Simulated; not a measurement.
# PdRuC4N4: what a guessed cell relaxes into, part 2 of 3

Aim: relax a trial structure of PdRuC4N4 and see where it ends.

DFT PBE, scalar-relativistic, plane waves, PAW.

### 3 A loose first relaxation

File input.yaml:

```yaml
crystal:
  lattice:
    - [5.88088984, 0.0, 0.0]
    - [0.0, 5.88088984, 0.0]
    - [0.0, 0.0, 5.88088984]
  atoms:
    - { symbol: Ru, position: [0.5, 0.5, 0.5], spin: 1.0 }
    - { symbol: Pd, position: [0.0, 0.0, 0.0] }
    - { symbol: C, position: [0.19026114, 0.19026114, 0.19026114] }
    - { symbol: C, position: [0.19026114, 0.80973886, 0.80973886] }
    - { symbol: C, position: [0.80973886, 0.19026114, 0.80973886] }
    - { symbol: C, position: [0.80973886, 0.80973886, 0.19026114] }
    - { symbol: "N", position: [0.30512468, 0.30512468, 0.30512468] }
    - { symbol: "N", position: [0.30512468, 0.69487532, 0.69487532] }
    - { symbol: "N", position: [0.69487532, 0.30512468, 0.69487532] }
    - { symbol: "N", position: [0.69487532, 0.69487532, 0.30512468] }
basis:
  ecutwfc: 420
kpoints:
  mp_grid: { grid: [4, 4, 4] }
hamiltonian:
  xc: pbe
scf:
  occupations: { method: gaussian, width: 0.1 }
  lower_state_search: "off"
output:
  forces: true
  stress: true
  eigenvalues: true
  populations: true
magnetization:
  spin_polarized: true
relax:
  adjacent_minimum: "off"
  f_tol: 0.04
  max_steps: 70
  cell: { stress_tol: 0.4 }
```

Command:

```bash
> dft run input.yaml --threads 1 --pin off --max-ram 2560MiB --backend cpu --events-out ev --progress --plain --runs-dir out
```

Log:

```text
Warning: RAYON_NUM_THREADS=1 ignored (pool sized by the plan → 1); use --threads N
Engine: dft, x86_64-unknown-linux-gnu
Pseudopotentials: kind: paw
Pseudopotential: Ru, paw, valence charge 16, recommended cutoff 420 eV (normal), Ru.paw
Pseudopotential: Pd, paw, valence charge 18, recommended cutoff 420 eV (normal), Pd.paw
Pseudopotential: C, paw, valence charge 4, recommended cutoff 420 eV (normal), C.paw
Pseudopotential: N, paw, valence charge 5, recommended cutoff 420 eV (normal), N.paw
Functional definition: PBE
  parameter kappa = 0.804
  parameter beta = 0.06672455060314922
  exchange = pbe_x(kappa = kappa, mu = beta*pi^2/3)
  correlation = pbe_c(beta = beta)
Crystal: 10 atoms, lattice volume = 203.390 Å³
Basis set: ecut = 420 eV, 3911 PW (Γ), exchange–correlation on 80×80×80 points (8 copies of the dense FFT grid, shifted against one another)
Bands: 46, of which v1, the nominal top of the filled ones, is band 35 counted from 1 (34 counted from 0)
Symmetry: 24 space group operations
Space group: P-43m (ITA 215), of the structure as read, at distance tolerance 5.9e-5 Å
Magnetic group: BNS 215.70 (UNI 1572), of the structure as read, at distance tolerance 5.9e-5 Å
k-points: 10 of 64 (time reversal used)
Non-local potential: Ru, projectors of the file, l = 0: 3, l = 1: 2, l = 2: 2, l = 3: 1
Non-local potential: Pd, projectors of the file, l = 0: 2, l = 1: 2, l = 2: 2, l = 3: 1
Non-local potential: C, projectors of the file, l = 0: 2, l = 1: 2, l = 2: 1
Non-local potential: N, projectors of the file, l = 0: 2, l = 1: 2, l = 2: 1
PAW form: soft (Blöchl's): semilocal exchange-correlation on the pseudo side does not see the compensation charge
PAW one-centre angular grid: Ru, 590 points (default); XC on 64 Gauss nodes
PAW one-centre angular grid: Pd, 590 points (default); XC on 64 Gauss nodes
PAW one-centre angular grid: C, 110 points (default); XC on 64 Gauss nodes
PAW one-centre angular grid: N, 110 points (default); XC on 64 Gauss nodes
Initial density: superposition of atomic densities (chi_scale 0.1, normalization cell, long waves kept (reshape's long-wave potential 0.02 eV rms))
Starting moments: Σ|m| = 1 μB on 1 of 10 sites
Initial wavefunctions: pseudopotential atomic-orbital guess
Functional: x = pbe(κ = 0.804, μ = 0.2195149727645171), c = pbe(β = 0.06672455060314922)
SCF iter   1: F=—  HF=-15394.996836 eV  |F-HF|=—  |Δ(HF+E_count)|=         —  Δρ=8.46e-2 (↑8.46e-2 ↓8.24e-2)  dr2=8.01e1  dr2_m=8.30e-2  M=0.808 μB ∫|m|=0.986 μB  β_m=0.30  ethr=3.10e-3  ⟨swp⟩=5.6  Hψ=3528  notcnv=0  defer=6
preconditioner: auto → none  [metal: Δε(μ)=0.041 eV  Ē_g=10.846 eV  σ=0.100 eV  W_gap=0.23  n_scr=32 (ndim 8)  ℏωp=19.1 eV  f_vac=0.247  D(μ)=6.63/eV (n_scr^D=56)  sad-step TF]
SCF iter   2: F=—  HF=-15385.450823 eV  |F-HF|=—  |Δ(HF+E_count)|=    9.55e0  Δρ=4.75e-2 (↑4.75e-2 ↓3.88e-2)  dr2=1.65e1  dr2_m=3.15e-1  M=0.002 μB ∫|m|=0.367 μB  β_m=0.30  ethr=3.10e-3  ⟨swp⟩=3.5  Hψ=2433  notcnv=0  defer=50
preconditioner: auto → Resta (q_TF=auto, 2.284 Å⁻¹)  ε∞=4.3  [insulator: Δε(μ)=0.318 eV  Ē_g=10.585 eV  σ=0.100 eV  W_gap=0.98  n_scr=32 (ndim 8)  ℏωp=19.1 eV  f_vac=0.260  D(μ)=0.08/eV (n_scr^D=0)  ε∞_Penn≈4.3]
spin=Collinear: Resta preconditioning applied to the charge; magnetization (m = ρ↑ − ρ↓) channel mixes plain (no charge-response kernel on spin).
SCF iter   3: F=—  HF=-15385.325790 eV  |F-HF|=—  |Δ(HF+E_count)|=   1.25e-1  Δρ=5.78e-2 (↑5.24e-2 ↓5.78e-2)  dr2=6.09e1  dr2_m=9.00e-2  M=0.078 μB ∫|m|=0.652 μB  β_m=0.30  ethr=3.10e-3  ⟨swp⟩=3.0  Hψ=1850  notcnv=0  defer=51
SCF iter   4: F=—  HF=-15383.725974 eV  |F-HF|=—  |Δ(HF+E_count)|=    1.60e0  Δρ=2.78e-2 (↑2.78e-2 ↓2.21e-2)  dr2=6.34e0  dr2_m=9.76e-2  M=0.004 μB ∫|m|=0.331 μB  β_m=0.30  ethr=3.10e-3  ⟨swp⟩=3.0  Hψ=1684  notcnv=0  defer=55
SCF iter   5: F=—  HF=-15383.122297 eV  |F-HF|=—  |Δ(HF+E_count)|=   6.04e-1  Δρ=6.97e-3 (↑6.97e-3 ↓6.74e-3)  dr2=2.04e-1  dr2_m=2.93e-2  M=0.071 μB ∫|m|=0.436 μB  β_m=0.30  ethr=3.10e-3  ⟨swp⟩=2.5  Hψ=1661  notcnv=0  defer=55
SCF iter   6: F=—  HF=-15383.117947 eV  |F-HF|=—  |Δ(HF+E_count)|=   4.35e-3  Δρ=3.73e-3 (↑3.69e-3 ↓3.73e-3)  dr2=3.63e-2  dr2_m=1.43e-2  M=0.081 μB ∫|m|=0.443 μB  β_m=0.30  ethr=2.92e-4  ⟨swp⟩=1.2  Hψ=973  notcnv=0  defer=55
SCF iter   7: F=—  HF=-15383.124484 eV  |F-HF|=—  |Δ(HF+E_count)|=   6.54e-3  Δρ=2.43e-3 (↑2.43e-3 ↓2.22e-3)  dr2=3.80e-3  dr2_m=8.65e-3  M=0.072 μB ∫|m|=0.427 μB  β_m=0.30  ethr=5.19e-5  ⟨swp⟩=2.2  Hψ=1483  notcnv=0  defer=55
SCF iter   8: F=—  HF=-15383.126777 eV  |F-HF|=—  |Δ(HF+E_count)|=   2.29e-3  Δρ=1.94e-3 (↑1.94e-3 ↓1.65e-3)  dr2=3.58e-3  dr2_m=5.52e-3  M=0.063 μB ∫|m|=0.410 μB  β_m=0.30  ethr=5.43e-6  ⟨swp⟩=1.3  Hψ=899  notcnv=0  defer=55
Mixer restart at iter 8: flushing history
spin-set hold released at iteration 8 (site moments contracting): the magnetisation degrees of freedom join the quasi-Newton model from the next iteration; the mixer history was flushed
SCF iter   9: F=—  HF=-15383.128215 eV  |F-HF|=—  |Δ(HF+E_count)|=   1.44e-3  Δρ=1.65e-3 (↑1.15e-3 ↓1.65e-3)  dr2=5.72e-3  dr2_m=2.95e-3  M=0.065 μB ∫|m|=0.408 μB  β_m=0.47  ethr=5.11e-6  ⟨swp⟩=1.6  Hψ=910  notcnv=0  defer=55
SCF iter  10: F=—  HF=-15383.130922 eV  |F-HF|=—  |Δ(HF+E_count)|=   2.71e-3  Δρ=2.40e-3 (↑2.40e-3 ↓9.14e-4)  dr2=3.94e-2  dr2_m=2.72e-3  M=0.043 μB ∫|m|=0.362 μB  β_m=0.10  ethr=5.11e-6  ⟨swp⟩=2.2  Hψ=1211  notcnv=0  defer=55  recentre
SCF iter  11: F=—  HF=-15383.128935 eV  |F-HF|=—  |Δ(HF+E_count)|=   1.99e-3  Δρ=1.11e-3 (↑1.10e-3 ↓1.11e-3)  dr2=6.99e-4  dr2_m=2.13e-3  M=0.056 μB ∫|m|=0.385 μB  β_m=0.24  ethr=5.11e-6  ⟨swp⟩=2.0  Hψ=964  notcnv=0  defer=55
SCF iter  12: F=—  HF=-15383.130234 eV  |F-HF|=—  |Δ(HF+E_count)|=   1.30e-3  Δρ=6.77e-4 (↑5.87e-4 ↓6.77e-4)  dr2=3.21e-4  dr2_m=7.01e-4  M=0.048 μB ∫|m|=0.348 μB  β_m=0.42  ethr=9.99e-7  ⟨swp⟩=2.0  Hψ=1266  notcnv=0  defer=55
SCF iter  13: F=—  HF=-15383.131053 eV  |F-HF|=—  |Δ(HF+E_count)|=   8.19e-4  Δρ=3.08e-4 (↑2.30e-4 ↓3.08e-4)  dr2=6.56e-5  dr2_m=1.26e-4  M=0.039 μB ∫|m|=0.288 μB  β_m=0.55  ethr=4.59e-7  ⟨swp⟩=2.1  Hψ=1402  notcnv=0  defer=55
SCF iter  14: F=—  HF=-15383.131448 eV  |F-HF|=—  |Δ(HF+E_count)|=   3.95e-4  Δρ=1.94e-4 (↑1.94e-4 ↓1.86e-4)  dr2=3.83e-5  dr2_m=5.51e-5  M=0.032 μB ∫|m|=0.203 μB  β_m=0.78  ethr=9.37e-8  ⟨swp⟩=2.9  Hψ=1766  notcnv=0  defer=55
SCF iter  15: F=—  HF=-15383.131521 eV  |F-HF|=—  |Δ(HF+E_count)|=   7.33e-5  Δρ=1.46e-4 (↑1.26e-4 ↓1.46e-4)  dr2=1.45e-5  dr2_m=3.22e-5  M=0.031 μB ∫|m|=0.182 μB  β_m=0.58  ethr=5.46e-8  ⟨swp⟩=2.0  Hψ=1571  notcnv=0  defer=55
SCF iter  16: F=—  HF=-15383.131634 eV  |F-HF|=—  |Δ(HF+E_count)|=   1.13e-4  Δρ=1.43e-4 (↑3.14e-5 ↓1.43e-4)  dr2=8.76e-5  dr2_m=9.68e-6  M=0.024 μB ∫|m|=0.130 μB  β_m=0.79  ethr=2.07e-8  ⟨swp⟩=3.0  Hψ=2268  notcnv=0  defer=55
SCF iter  17: F=—  HF=-15383.131701 eV  |F-HF|=—  |Δ(HF+E_count)|=   6.65e-5  Δρ=7.08e-5 (↑6.07e-5 ↓7.08e-5)  dr2=4.75e-5  dr2_m=3.23e-6  M=0.015 μB ∫|m|=0.071 μB  β_m=0.78  ethr=2.07e-8  ⟨swp⟩=3.0  Hψ=2175  notcnv=0  defer=55
SCF iter  18: F=—  HF=-15383.131719 eV  |F-HF|=—  |Δ(HF+E_count)|=   1.79e-5  Δρ=2.69e-5 (↑2.31e-5 ↓2.69e-5)  dr2=4.88e-6  dr2_m=7.31e-7  M=0.008 μB ∫|m|=0.036 μB  β_m=0.89  ethr=2.07e-8  ⟨swp⟩=2.0  Hψ=1622  notcnv=0  defer=55
SCF iter  19: F=—  HF=-15383.131723 eV  |F-HF|=—  |Δ(HF+E_count)|=   4.26e-6  Δρ=1.96e-5 (↑1.26e-5 ↓1.96e-5)  dr2=4.45e-6  dr2_m=1.29e-7  M=0.005 μB ∫|m|=0.021 μB  β_m=0.87  ethr=6.97e-9  ⟨swp⟩=2.0  Hψ=1576  notcnv=0  defer=55
SCF iter  20: F=—  HF=-15383.131724 eV  |F-HF|=—  |Δ(HF+E_count)|=   1.32e-6  Δρ=1.03e-5 (↑6.67e-6 ↓1.03e-5)  dr2=7.41e-7  dr2_m=3.84e-8  M=0.002 μB ∫|m|=0.011 μB  β_m=0.70  ethr=6.36e-9  ⟨swp⟩=2.0  Hψ=1566  notcnv=0  defer=55
SCF iter  21: F=—  HF=-15383.131725 eV  |F-HF|=—  |Δ(HF+E_count)|=   3.53e-7  Δρ=7.41e-6 (↑4.65e-6 ↓7.41e-6)  dr2=5.59e-7  dr2_m=1.47e-8  M=0.001 μB ∫|m|=0.005 μB  β_m=0.85  ethr=1.06e-9  ⟨swp⟩=2.0  Hψ=1577  notcnv=0  defer=55
iter 22 did not close the SCF: its close was put off for a magnetic moment that had not settled (scf_convergence_deferred on its scf_iter line)
SCF iter  22: F=-15383.131725 eV  HF=-15383.131725 eV  |F-HF|=4.78e-8  |Δ(HF+E_count)|=   3.69e-8  Δρ=2.88e-6 (↑2.88e-6 ↓1.23e-6)  dr2=5.88e-8  dr2_m=2.35e-9  M=-0.001 μB ∫|m|=0.003 μB  β_m=0.88  ethr=1.43e-10  ⟨swp⟩=9.8  Hψ=4683  notcnv=0
iter 23 did not close the SCF: its close was put off for a magnetic moment that had not settled (scf_convergence_deferred on its scf_iter line)
SCF iter  23: F=-15383.131725 eV  HF=-15383.131725 eV  |F-HF|=8.20e-8  |Δ(HF+E_count)|=   2.54e-8  Δρ=3.02e-6 (↑1.69e-6 ↓3.02e-6)  dr2=8.83e-8  dr2_m=2.43e-9  M=-0.001 μB ∫|m|=0.002 μB  β_m=0.72  ethr=8.40e-11  ⟨swp⟩=2.0  Hψ=3120  notcnv=0
iter 24 did not close the SCF: its close was put off for a magnetic moment that had not settled (scf_convergence_deferred on its scf_iter line)
SCF iter  24: F=-15383.131725 eV  HF=-15383.131725 eV  |F-HF|=1.83e-8  |Δ(HF+E_count)|=   1.71e-8  Δρ=1.41e-6 (↑8.17e-7 ↓1.41e-6)  dr2=1.97e-8  dr2_m=4.73e-10  M=-0.000 μB ∫|m|=0.001 μB  β_m=0.86  ethr=8.40e-11  ⟨swp⟩=2.0  Hψ=3262  notcnv=0
SCF iter  25: F=-15383.131725 eV  HF=-15383.131725 eV  |F-HF|=4.86e-10  |Δ(HF+E_count)|=   3.63e-9  Δρ=2.54e-7 (↑1.52e-7 ↓2.54e-7)  dr2=5.36e-10  dr2_m=2.41e-11  M=-0.000 μB ∫|m|=0.000 μB  ethr=2.82e-11  ⟨swp⟩=2.1  Hψ=3110  notcnv=0
WARN: the starting moments were not kept: the SCF closed with an absolute magnetisation of 2.4e-4 μB, where they sum to 1 μB in size (1 site). That is at most 0.1 of that sum. Measured as dr2_m measures the in/out step, that magnetisation stands 1.1e-8 eV from none, at or under the dr2_threshold of 1.0e-7 eV: it is no larger than a step whose dr2_m would equal this threshold. The system may hold no moment; this SCF shows only that its start led to no more than that. To try another start: raise the starting moments (crystal.atoms[].spin, magnetization.per_species, magnetization.initial_magnetization, or on a non-collinear deck that types none of these the spinor_matrix: blocks that start its atoms; where the total moment is fixed, keep their sum and leave initial_magnetization as it is; typed ones take the place of any that the run laid by itself, positive ones on a crystal's lanthanoids without a Hubbard term where scf.initial_density.shell_occupations: [] is typed) or, if the notice of its spin-set hold's release reads "site moments contracting" or "site moments show no strong build", lengthen the hold (scf.mixing.spin_hold: { on: { confirm: 4 } }). Each may lead to a state that holds a moment. A second SCF, from the converged charge density, with the starting moments and any scf.initial_density.shell_occupations laid on it anew, would have followed, and was not run: the deck does not ask for one (magnetization.retry_lost_moments is false, the default). To let it run, set magnetization.retry_lost_moments: true and run the deck again, where that key's refused combinations let it; where memory then withholds it, that run's warning says so.
SCF 1 converged in 25 iterations: F = -15383.131725 eV  dr2 = 5.36e-10
relax step   1: F+E_penalty+E_count = -15383.13172466 eV  Δ(F+E_penalty+E_count) = +0.000e0 eV  max|allowed force component| = 1.899e0 eV/Å  Δτ_max = 0.0000 Å  P = +2.404 GPa  Ω = 203.390 Å³  (25 SCF iters, dr2 threshold 1.00e-7 eV, accepted)
[... 21 lines left out ...]
relax step   2: F+E_penalty+E_count = -15383.53493259 eV  Δ(F+E_penalty+E_count) = -4.032e-1 eV  max|allowed force component| = 5.013e-1 eV/Å  Δτ_max = 0.0572 Å  P = +0.243 GPa  Ω = 204.181 Å³  energy of the carried Pulay correction = -1.460e-3 eV  (11 SCF iters, dr2 threshold 1.00e-6 eV, accepted)
[... 17 lines left out ...]
relax step   3: F+E_penalty+E_count = -15383.58574020 eV  Δ(F+E_penalty+E_count) = -5.081e-2 eV  max|allowed force component| = 3.878e-2 eV/Å  Δτ_max = 0.0330 Å  P = +0.565 GPa  Ω = 203.050 Å³  energy of the carried Pulay correction = +6.283e-4 eV  (10 SCF iters, dr2 threshold 1.00e-6 eV, accepted)
[... 19 lines left out ...]
relax step   4: F+E_penalty+E_count = -15383.58633427 eV  Δ(F+E_penalty+E_count) = -5.941e-4 eV  max|allowed force component| = 2.074e-2 eV/Å  Δτ_max = 0.0040 Å  P = +0.014 GPa  Ω = 204.398 Å³  energy of the carried Pulay correction = -1.860e-3 eV  (10 SCF iters, dr2 threshold 7.98e-7 eV, accepted)
[... 11 lines left out ...]
relax step   5: F+E_penalty+E_count = -15383.58878407 eV  Δ(F+E_penalty+E_count) = -2.450e-3 eV  max|allowed force component| = 2.081e-2 eV/Å  Δτ_max = 0.0000 Å  P = +0.022 GPa  Ω = 204.398 Å³  stress off target by 2.18e-2 GPa  SCF on the basis re-selected at this cell (its energy is not comparable with the rows above)  (5 SCF iters)
basis re-selected at this cell: Δ(F+E_penalty+E_count) = -2.450e-3 eV, ΔP = +0.008 GPa vs the last step (what re-selecting the basis moved, of the pressure what is left beyond the Pulay correction that the steps carried, after the strain that the cell walked since its last selection, with what the two solves' SCF thresholds leave and, on support functions, any second-order correction that the steps lacked; it is no measure of the basis error at this ecutwfc). This SCF's stress stands 2.18e-2 GPa from its target on what of the cell is left free (relax.cell.stress_tol is 4.00e-1 GPa) and its largest allowed force component is 2.08e-2 eV/Å (relax.f_tol is 4.00e-2 eV/Å): within both
SCF converged after 5 iterations
Magnetization: -0.0000 μB (35.0000 up, 35.0000 down)
Absolute magnetization: 0.0000 μB (∫|ρ↑−ρ↓|, with the PAW one-centre terms)
Spin contamination: 0.0000 ħ² per cell (⟨S²⟩ above its minimum at these occupations)
Per-site moments (μB) at R_I (Å): [(-6.870739836354054e-6, 0.7845217624876193), (5.614543028517578e-6, 0.8273193972433147), (-4.216560746964833e-8, 0.4924867720447692), (-4.2165607423080396e-8, 0.49248677204476926), (-4.216560743144264e-8, 0.49248677204476926), (-4.216560741635112e-8, 0.49248677204476926), (3.9453763924433607e-7, 0.4924867720447692), (3.945376392333783e-7, 0.49248677204476926), (3.945376392475068e-7, 0.49248677204476926), (3.9453763923069985e-7, 0.49248677204476926)]
Free energy (F): -15383.588784 eV
Harris-Foulkes:  -15383.588784 eV  (|F-HF|=2.30e-8)
Internal energy: -15383.586658 eV  (E = F + TS)
E sigma→0 (E₀):  -15383.587721 eV
Entropy (-TS):   -0.002126 eV (-0.213 meV/atom)
Fermi energy:    2.312417 eV
--- Per-component energies (eV) ---
  E_band       = -1085.326155
  E_kinetic    = 1868.486358
  E_local      = -9179.512533  (includes V_loc(G=0)·N_el)
  E_nonlocal   = 859.727524
  E_hartree    = 3492.004767
  E_xc         = -773.564060
  E_vxc        = -968.957887  (∫ρ·V_xc dr)
  E_paw        = -8113.992833  (= ΣΔE_a)
  E_vpaw       = -649.080910  (= ΣTr[D̂ρ^β])
  E_aug_tail   = 0.000357  (compensation charges beyond the density's cutoff)
  E_ewald      = -3536.736238
  E_smearing   = -0.002126  (= −TS)
  E_closure    = -0.000000  (closes the sum)
  Σ components = -15383.588784   (vs F -15383.588784, Δ=0.00e0)
--- Forces (eV/Å), atoms counted from 1 ---
  atom   1  Ru    -0.00000000     0.00000000    -0.00000000
  atom   2  Pd     0.00000000    -0.00000000     0.00000000
  atom   3  C      0.02081054     0.02081054     0.02081054
  atom   4  C      0.02081054    -0.02081054    -0.02081054
  atom   5  C     -0.02081054     0.02081054    -0.02081054
  atom   6  C     -0.02081054    -0.02081054     0.02081054
  atom   7  N     -0.00850051    -0.00850051    -0.00850051
  atom   8  N     -0.00850051     0.00850051     0.00850051
  atom   9  N      0.00850051    -0.00850051     0.00850051
  atom  10  N      0.00850051     0.00850051    -0.00850051
  max |Σ_I F_I| component: 6.07e-17 eV/Å
--- Stress (GPa, compression-positive) ---
        0.021827       0.000000       0.000000
       -0.000000       0.021827       0.000000
        0.000000       0.000000       0.021827
  P = ⅓ Tr σ = 0.0218 GPa (0.218 kbar)
--- Band table (eV; the first three rows and the last of 20) ---
  k-point 0 ↑: bands = ["-82.6315", "-71.8021", "-48.3296", "-48.3296", "-48.3296", "-41.8313", "-41.8313", "-41.8313", "-15.9290", "-15.7862", "-15.7862", "-15.7862", "-6.7723", "-6.5074", "-6.5074", "-6.5074", "-3.8219", "-3.5734", "-3.5734", "-3.5734", "-3.3238", "-3.3238", "-2.2326", "-2.2326", "-2.2326", "-1.7455", "-1.7455", "-1.7455", "-0.9005", "-0.9005", "1.2895", "1.2895", "1.5208", "1.5208", "1.5208", "2.4474", "2.4474", "2.4474", "6.7907", "6.7907", "6.7907", "6.9313", "6.9313", "6.9313", "7.0983", "7.2666"]
[... 3 lines left out ...]
--- Relaxed structure (4 steps of the walk, 4 accepted, 1 SCFs on fresh bases) ---
  F+E_penalty+E_count = -15383.58878407 eV   max|allowed force component| = 2.081e-2 eV/Å   (the final SCF, on the basis selected at the relaxed cell)
  cell:  # Å, volume = 204.3979 Å³
    - [5.890590535146428, -1.0014835710813626e-32, 9.308661397871639e-33]
    - [-9.565452057123271e-33, 5.890590535146428, -1.669139285135604e-33]
    - [9.308661397871639e-33, -1.669139285135604e-33, 5.890590535146428]
  atoms:
    - { symbol: Ru, position: [0.5, 0.5, 0.5] }
    - { symbol: Pd, position: [4.129669033840507e-19, 3.3184840450504136e-19, -7.374408989000897e-21] }
    - { symbol: C, position: [0.1965756821336289, 0.1965756821336289, 0.1965756821336289] }
    - { symbol: C, position: [0.1965756821336289, 0.803424317866371, 0.803424317866371] }
    - { symbol: C, position: [0.803424317866371, 0.1965756821336289, 0.803424317866371] }
    - { symbol: C, position: [0.803424317866371, 0.803424317866371, 0.1965756821336289] }
    - { symbol: N, position: [0.31359327350048205, 0.31359327350048205, 0.31359327350048205] }
    - { symbol: N, position: [0.31359327350048205, 0.6864067264995178, 0.6864067264995178] }
    - { symbol: N, position: [0.6864067264995178, 0.31359327350048205, 0.6864067264995178] }
    - { symbol: N, position: [0.6864067264995178, 0.6864067264995178, 0.31359327350048205] }
--- Löwdin populations: 10 sites ---
  site symbol       q [e]    m [muB]
     0     Ru     14.9397    -0.0000
     1     Pd     16.7157     0.0000
     2      C      4.1961     0.0000
     3      C      4.1961     0.0000
     4      C      4.1961     0.0000
     5      C      4.1961     0.0000
     6      N      5.2310     0.0000
     7      N      5.2310     0.0000
     8      N      5.2310     0.0000
     9      N      5.2310     0.0000
  spilling = 0.009088 (of n_electrons = 70.000000)
```

It took 71 s on 1 thread of Intel Xeon Platinum 8488C (Sapphire Rapids), shared host; peak memory 0.57 GiB.

Step by step:

```csv
step,E - E(step 1) (eV/cell),largest force component (eV/Å),pressure (GPa),volume (Å³)
1,0.0000,1.8985,2.40,203.39
2,-0.4032,0.5013,0.24,204.18
3,-0.4540,0.0388,0.56,203.05
4,-0.4546,0.0207,0.01,204.40
5,-0.4571,0.0208,0.02,204.40
```

Step 1 is the start. Step 5 repeats the geometry before it on a plane-wave basis chosen anew for that cell, so its energy need not be comparable with the rows above.

|  | before | after | change |
| --- | --- | --- | --- |
| a (Å) | 5.881 | 5.891 | +0.2 % |
| b (Å) | 5.881 | 5.891 | +0.2 % |
| c (Å) | 5.881 | 5.891 | +0.2 % |
| volume (Å³/atom) | 20.34 | 20.44 | +0.5 % |
| shortest distance (Å) | 1.170 | 1.194 | +2.0 % |
| space group (0.01 Å) | P-43m | P-43m | same |

Forces and stress were held to the start's 24 operations: a distortion of lower symmetry was not tested.

Site by site:

```
atom  Löwdin electrons
 Ru1             14.94
 Pd2             16.72
  C3              4.20
  C4              4.20
  C5              4.20
  C6              4.20
  N7              5.23
  N8              5.23
  N9              5.23
 N10              5.23
```

The Löwdin counts miss 0.64 of the 70 electrons, which the atomic orbitals do not span, so they are no charges.

(Continued in part 3 of 3.)
